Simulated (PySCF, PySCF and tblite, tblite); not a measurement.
# C4H11NOSi: a path driven as rotation about a bond, and NMR exchange, part 2 of 2

PySCF and tblite. Atoms count from 0.

## 9. Shieldings, end: B3LYP/pcSseg-1

Job settings and geometry (Å):

```
{"job": {"kind": "nmr", "xc": "B3LYP", "basis": "pcSseg-1", "pop": false}, "charge": 0, "multiplicity": 1}
C      2.182168    -0.953541    -0.360323
C      1.265175    -0.553693     0.791644
N      0.052434     0.101902     0.337243
C      0.203841     1.410827    -0.241283
C     -1.126104    -0.558609     0.388155
O     -1.201664    -1.689495     0.854506
Si    -2.750657     0.232897    -0.260124
H      1.646607    -1.593705    -1.057190
H      2.546718    -0.079184    -0.894843
H      3.036733    -1.501760     0.027038
H      0.947038    -1.445439     1.336527
H      1.792824     0.116393     1.479686
H     -0.733820     1.960376    -0.191235
H      0.518291     1.355010    -1.288197
H      0.960812     1.963394     0.318610
H     -3.783548    -0.785780    -0.147316
H     -2.566299     0.653430    -1.653627
H     -3.077872     1.409790     0.553207
```

What it wrote:

```text
coarse grid: 14936 points
cycle   1  E = -578.2704485059  dE =  7.572e-01  |g| = 9.113e-01  |ddm| = 3.645e+00
cycle   2  E = -577.2952195825  dE =  9.752e-01  |g| = 2.289e+00  |ddm| = 3.486e+00
cycle   3  E = -578.4252265168  dE = -1.130e+00  |g| = 2.345e-01  |ddm| = 3.035e+00
cycle   4  E = -578.4341908486  dE = -8.964e-03  |g| = 1.445e-01  |ddm| = 3.091e-01
cycle   5  E = -578.4387933195  dE = -4.602e-03  |g| = 3.513e-02  |ddm| = 1.236e-01
cycle   6  E = -578.4390282633  dE = -2.349e-04  |g| = 1.173e-02  |ddm| = 2.891e-02
cycle   7  E = -578.4390566752  dE = -2.841e-05  |g| = 2.165e-03  |ddm| = 8.961e-03
cycle   8  E = -578.4390575856  dE = -9.105e-07  |g| = 6.715e-04  |ddm| = 2.532e-03
final grid: 138056 points
cycle   9  E = -578.4996830572  dE = -3.066e-05  |g| = 7.346e-03  |ddm| = 2.144e-02
cycle  10  E = -578.4996538485  dE =  2.921e-05  |g| = 1.393e-02  |ddm| = 1.588e-02
cycle  11  E = -578.4996938479  dE = -4.000e-05  |g| = 2.901e-03  |ddm| = 1.220e-02
cycle  12  E = -578.4996955037  dE = -1.656e-06  |g| = 2.299e-04  |ddm| = 2.246e-03
cycle  13  E = -578.4996955148  dE = -1.102e-08  |g| = 1.037e-04  |ddm| = 3.139e-04
cycle  14  E = -578.4996955169  dE = -2.084e-09  |g| = 3.593e-05  |ddm| = 9.352e-05
cycle  15  E = -578.4996955171  dE = -2.519e-10  |g| = 7.627e-06  |ddm| = 2.769e-05
converged SCF energy = -578.4996955171

GIAO shielding tensors (ppm)
atom      isotropic    diamagn.    paramagn.     s11        s22        s33       span
  0 C      166.770     247.215     -80.445    147.858    170.410    182.043     34.185
  1 C      139.567     246.039    -106.472    107.472    146.540    164.688     57.216
  2 N      109.165     334.401    -225.235    -41.703    154.141    215.058    256.760
  3 C      144.544     247.563    -103.019    122.031    135.504    176.098     54.067
  4 C       -0.028     248.093    -248.121    -79.286     -1.161     80.363    159.649
  5 O     -186.129     403.619    -589.747   -609.593   -233.441    284.648    894.241
  6 Si     424.557     880.047    -455.490    368.213    439.737    465.721     97.508
  7 H       30.932      31.385      -0.452     27.037     29.368     36.392      9.355
  8 H       30.442      31.029      -0.587     25.942     30.223     35.161      9.220
  9 H       30.838      28.386       2.452     26.788     27.799     37.927     11.140
 10 H       26.575      31.904      -5.329     21.762     27.281     30.680      8.918
 11 H       29.633      31.428      -1.796     24.189     29.244     35.464     11.275
 12 H       28.621      32.325      -3.704     24.403     28.998     32.463      8.060
 13 H       28.557      32.186      -3.629     24.691     26.870     34.111      9.421
 14 H       29.115      31.401      -2.286     25.336     27.400     34.610      9.274
 15 H       27.944      28.930      -0.986     24.428     26.494     32.909      8.481
 16 H       27.531      30.054      -2.522     23.937     27.367     31.290      7.353
 17 H       27.459      29.584      -2.125     24.017     26.861     31.499      7.483
```

Run time: 12 s. Hardware: 1 thread of AMD EPYC 9R45, shared host; peak memory 0.86 GiB.

Key values: HOMO -6.52 eV, LUMO -0.21 eV; dipole 3.67 D.

## 10. Single-point energy: B3LYP/pcSseg-1

Job settings and geometry (Å):

```
{"job": {"kind": "sp", "xc": "B3LYP", "basis": "pcSseg-1", "pop": false}, "charge": 0, "multiplicity": 1}
C     -1.376199     2.703254     0.689029
C     -0.362579     1.938257    -0.166998
N     -0.149032     0.536351     0.136983
C      0.142571     0.220660     1.516077
C     -1.103642    -0.372720    -0.429224
O     -0.728274    -1.172379    -1.246625
Si    -2.973292    -0.408624     0.060473
H     -2.374843     2.284168     0.594255
H     -1.087161     2.687997     1.736796
H     -1.405047     3.738670     0.358469
H     -0.654793     1.991718    -1.219067
H      0.615252     2.423705    -0.068824
H      0.518251    -0.801640     1.563717
H     -0.728044     0.303597     2.182789
H      0.923605     0.894740     1.865399
H     -3.419080    -1.775219    -0.171137
H     -3.660482     0.543982    -0.812466
H     -3.160653    -0.021219     1.460066
```

What it wrote:

```text
coarse grid: 14936 points
cycle   1  E = -578.2449419573  dE =  6.958e-01  |g| = 8.704e-01  |ddm| = 3.664e+00
cycle   2  E = -577.6159681741  dE =  6.290e-01  |g| = 1.955e+00  |ddm| = 2.528e+00
cycle   3  E = -578.3883113668  dE = -7.723e-01  |g| = 2.154e-01  |ddm| = 2.092e+00
cycle   4  E = -578.3969569750  dE = -8.646e-03  |g| = 1.066e-01  |ddm| = 2.792e-01
cycle   5  E = -578.3994121747  dE = -2.455e-03  |g| = 2.430e-02  |ddm| = 1.079e-01
cycle   6  E = -578.3995204175  dE = -1.082e-04  |g| = 8.961e-03  |ddm| = 2.379e-02
cycle   7  E = -578.3995365551  dE = -1.614e-05  |g| = 1.611e-03  |ddm| = 7.018e-03
cycle   8  E = -578.3995370572  dE = -5.021e-07  |g| = 4.922e-04  |ddm| = 2.111e-03
final grid: 138056 points
cycle   9  E = -578.4612053434  dE = -3.800e-05  |g| = 6.798e-03  |ddm| = 2.890e-02
cycle  10  E = -578.4611883827  dE =  1.696e-05  |g| = 1.138e-02  |ddm| = 1.356e-02
cycle  11  E = -578.4612147342  dE = -2.635e-05  |g| = 2.714e-03  |ddm| = 9.444e-03
cycle  12  E = -578.4612161203  dE = -1.386e-06  |g| = 2.558e-04  |ddm| = 1.939e-03
cycle  13  E = -578.4612161353  dE = -1.501e-08  |g| = 7.053e-05  |ddm| = 3.622e-04
cycle  14  E = -578.4612161362  dE = -9.230e-10  |g| = 3.004e-05  |ddm| = 8.390e-05
converged SCF energy = -578.4612161362
```

Run time: 5.3 s. Hardware: 1 thread of AMD EPYC 9R45, shared host; peak memory 0.64 GiB.

In short: HOMO -6.15 eV, LUMO -1.41 eV; dipole 3.14 D.

## 11. The path in numbers

Job settings and geometry (Å):

```
{"job": {"smiles": "CCN(C)C(=O)[SiH3]", "charge": 0, "mult": 1, "motion": "rotation", "what": "amide", "atoms": [4, 2], "drives": [{"terms": [["t", [5, 4, 2, 1], 0.25], ["t", [5, 4, 2, 3], 0.25], ["t", [6, 4, 2, 1], 0.25], ["t", [6, 4, 2, 3], 0.25]], "by": 180, "n": 12}], "flip": [4, 2], "study": "path", "level": {"kind": "nmr", "xc": "B3LYP", "basis": "pcSseg-1"}, "fields": [90, 100, 200], "first": 4, "seed": 741, "kind": "path"}, "charge": 0, "multiplicity": 1}
C      1.470056    -1.312723     0.327933
C      0.716702    -0.088750     0.848540
N      0.116718     0.685071    -0.209899
C      0.989641     1.592800    -0.922496
C     -1.169892     0.547271    -0.602067
O     -1.619118     1.190971    -1.543332
Si    -2.382435    -0.634936     0.302749
H      0.798304    -1.953525    -0.237426
H      2.291584    -1.015946    -0.319108
H      1.876264    -1.879343     1.161373
H     -0.066034    -0.411661     1.538940
H      1.407548     0.560962     1.397025
H      0.390143     2.105708    -1.672740
H      1.798087     1.052355    -1.418690
H      1.417201     2.324619    -0.233408
H     -1.833563    -1.994765     0.347976
H     -3.625828    -0.603696    -0.452673
H     -2.584137    -0.158095     1.675648
```

What it wrote:

```text
stationary points (kcal/mol above the start)
  n  kind          group   xTB      DFT    lowest mode
  0  minimum      C1       0.00     0.00      75.4
  1  saddle       C1      18.65    19.98    -119.0
  2  saddle       C1      21.57    23.75    -120.7
  3  minimum      C1       0.39     0.63      54.4

GFN2-xTB energies: T/K, barrier G, reaction G (kcal/mol), k forward, k back (1/s)
 150.00    18.19     0.29    9.9e-15   2.62e-14
 200.00    18.26     0.29   4.64e-08   9.53e-08
 250.00    18.34     0.29   0.000482   0.000864
 298.15    18.43     0.30      0.194      0.321
 350.00    18.53     0.31       19.8       31.2
 400.00    18.63     0.33        560        853
 500.00    18.85     0.39   6.19e+04   9.13e+04

B3LYP/pcSseg-1 + D3(BJ) energies: T/K, barrier G, reaction G (kcal/mol), k forward, k back (1/s)
 150.00    19.52     0.53   1.14e-16   6.78e-16
 200.00    19.59     0.53   1.63e-09   6.14e-09
 250.00    19.67     0.53   3.31e-05   9.62e-05
 298.15    19.76     0.54     0.0205     0.0508
 350.00    19.86     0.55       2.92       6.47
 400.00    19.96     0.57        104        214
 500.00    20.18     0.63    1.6e+04   2.99e+04
```

Barriers by level (kcal/mol; entropies in cal/(mol K)). Zero-point and thermal terms come from xTB in every row. ΔG‡ leaves symmetry out; the rate counts one path and all 2 saddles; effective ΔG‡, where given, is the barrier that would give that rate by Eyring's equation alone:

```
                  level    ΔE‡  with zero-point    ΔH‡   ΔS‡  ΔG‡ (298 K)  ΔE of reaction  k at 298 K (1/s)  effective ΔG‡
               GFN2-xTB  18.65            18.04  17.68  -2.5        18.43            0.39              0.19          18.43
B3LYP/pcSseg-1 + D3(BJ)  19.98            19.37  19.01  -2.5        19.76            0.63             0.021          19.76
```

Sites that the driver pairs across this motion, and where their lines would merge (no couplings; faster rotations or exchange between molecules can average them sooner):

```
nucleus                      sites: shielding (ppm)  proton frequency (MHz)  spread (Hz)  coalescence (K)  lines at 298 K
    13C                  C3: 152.8; C3 (end): 144.5                     200          417              423               –
     1H                H10: 28.39; H10 (end): 26.57                     200          363              421               –
    13C                  C1: 132.8; C1 (end): 139.6                     200          338              420               –
     1H                H11: 28.71; H11 (end): 29.63                     200          185              409               –
    13C                  C0: 165.4; C0 (end): 166.8                     200           68              393               –
    17O                O5: -187.8; O5 (end): -186.1                     200           47              387               –
    15N                  N2: 107.0; N2 (end): 109.2                     200           43              386               –
     1H  H7, H8, H9: 30.63; H7, H8, H9 (end): 30.74                     200           22              375               –
```

Rows that set an atom against itself at the end compare its shielding in the two forms.

Lines of quadrupolar nuclei are broad, so their coalescence could hardly be seen.

## 12. Summary of results

What follows sums up all 2 parts.

| quantity | value |
| --- | --- |
| barrier (B3LYP/pcSseg-1 + D3(BJ)) | ΔE‡ 20.0, ΔG‡(298 K) 19.8 kcal/mol |
| barrier (GFN2-xTB) | ΔE‡ 18.6 kcal/mol |
| rate at 298 K | 0.021 s⁻¹ |
| end of the path | 0.6 kcal/mol from the start |

**Reading.** The barrier is 20.0 kcal/mol at the DFT level (xTB: 18.6); with thermal terms and the count of paths the DFT value gives a rate of 0.021 s⁻¹ at 298 K. An error of 1.4 kcal/mol changes that rate tenfold.
